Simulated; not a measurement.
# Li2W: one candidate structure

Where does Li2W go from the start given, Cu2Sb type (P4/nmm, No. 129)?

Program: an electronic-structure code. Level of theory: DFT PBE, scalar-relativistic, plane waves, PAW. These are calculated values, not measurements.

1 further run of the same task is left out (it didn't finish).

### Step 1. The starting structure

Symmetry: P4/nmm, No. 129, tetragonal system. The conventional cell has a = 3.654 Å, b = 3.654 Å, c = 5.576 Å, α = 90.00°, β = 90.00°, γ = 90.00°. Around Li (site symmetry -4m2) lie 8 Li at 2.37 to 2.58 Å and 4 W at 2.48 Å. Around Li (site symmetry 4mm) lie 4 Li at 2.37 Å and 5 W at 2.40 to 2.59 Å. Around W (site symmetry 4mm) lie 9 Li at 2.40 to 2.59 Å.

Structure file:

```cif
data_structure
_symmetry_space_group_name_H-M 'P 1'
_symmetry_Int_Tables_number 1
_cell_length_a 3.6545
_cell_length_b 3.6545
_cell_length_c 5.5760
_cell_angle_alpha 90.000
_cell_angle_beta 90.000
_cell_angle_gamma 90.000
_cell_volume 74.47
loop_
_atom_site_label
_atom_site_type_symbol
_atom_site_fract_x
_atom_site_fract_y
_atom_site_fract_z
_atom_site_occupancy
Li1 Li 0.00000 0.00000 0.00000 1
Li2 Li 0.50000 0.50000 0.00000 1
Li3 Li 0.00000 0.50000 0.27000 1
Li4 Li 0.50000 0.00000 0.73000 1
W1 W 0.00000 0.50000 0.70000 1
W2 W 0.50000 0.00000 0.30000 1
```

### Step 2. Probe: one point at the start

Contents of input.yaml:

```yaml
crystal:
  lattice:
    - [3.6544995088, 0.0, 0.0]
    - [0.0, 3.6544995088, 0.0]
    - [0.0, 0.0, 5.5760412095]
  atoms:
    - { symbol: Li, position: [0.0, 0.0, 0.0] }
    - { symbol: Li, position: [0.5, 0.5, 0.0] }
    - { symbol: Li, position: [0.0, 0.5, 0.27] }
    - { symbol: Li, position: [0.5, 0.0, 0.73] }
    - { symbol: W, position: [0.0, 0.5, 0.7] }
    - { symbol: W, position: [0.5, 0.0, 0.3] }
basis:
  ecutwfc: 420
kpoints:
  mp_grid: { grid: [6, 6, 4] }
hamiltonian:
  xc: pbe
scf:
  occupations: { method: gaussian, width: 0.1 }
  lower_state_search: "off"
output:
  forces: true
  stress: true
  eigenvalues: true
```

Command:

```bash
> dft run input.yaml --threads 1 --pin off --max-ram 2560MiB --backend cpu --events-out ev --progress --plain --runs-dir out
```

The program printed, cut to the lines that bear on the results:

```text
Warning: RAYON_NUM_THREADS=1 ignored (pool sized by the plan → 1); use --threads N
[...]
Pseudopotentials: kind: paw
Pseudopotential: Li, paw, valence charge 3, recommended cutoff 420 eV (normal), Li.paw
Pseudopotential: W, paw, valence charge 14, recommended cutoff 420 eV (normal), W.paw
Functional definition: PBE
[...]
Crystal: 6 atoms, lattice volume = 74.470 Å³
Basis set: ecut = 420 eV, 1451 PW (Γ), exchange–correlation on 50×50×80 points (8 copies of the dense FFT grid, shifted against one another)
Bands: 26, of which v1, the nominal top of the filled ones, is band 20 counted from 1 (19 counted from 0)
Symmetry: 16 space group operations
Space group: P4/nmm (ITA 129), of the structure as read, at distance tolerance 4.2e-5 Å
[...]
SCF converged after 6 iterations
Free energy (F): -21579.616431 eV
[...]
E sigma→0 (E₀):  -21579.608755 eV
Entropy (-TS):   -0.015353 eV (-2.559 meV/atom)
Fermi energy:    10.816238 eV
[...]
--- Forces (eV/Å), atoms counted from 1 ---
  atom   1  Li    -0.00000000     0.00000000    -0.00000000
  atom   2  Li     0.00000000     0.00000000     0.00000000
  atom   3  Li    -0.00000000     0.00000000    -0.65987164
  atom   4  Li     0.00000000     0.00000000     0.65987164
  atom   5  W      0.00000000     0.00000000    -3.13731509
  atom   6  W     -0.00000000     0.00000000     3.13731509
[...]
--- Stress (GPa, compression-positive) ---
        5.847441       0.000000       0.000000
        0.000000       5.847441       0.000000
        0.000000       0.000000      15.709103
  P = ⅓ Tr σ = 9.1347 GPa (91.347 kbar)
--- Band table (eV; the first three rows and the last of 30) ---
[... band rows left out ...]
[...]
```

Run time: 2.9 s. Hardware: 1 thread of Arm Neoverse V2, shared host; peak memory 0.33 GiB.

From the probe: pressure 9.1 GPa, largest force 3.14 eV/Å, gap on this mesh none (metal). Stress or forces are large, so a loose relaxation on a coarse mesh comes first.

(Part 1 of 3 ends here.)
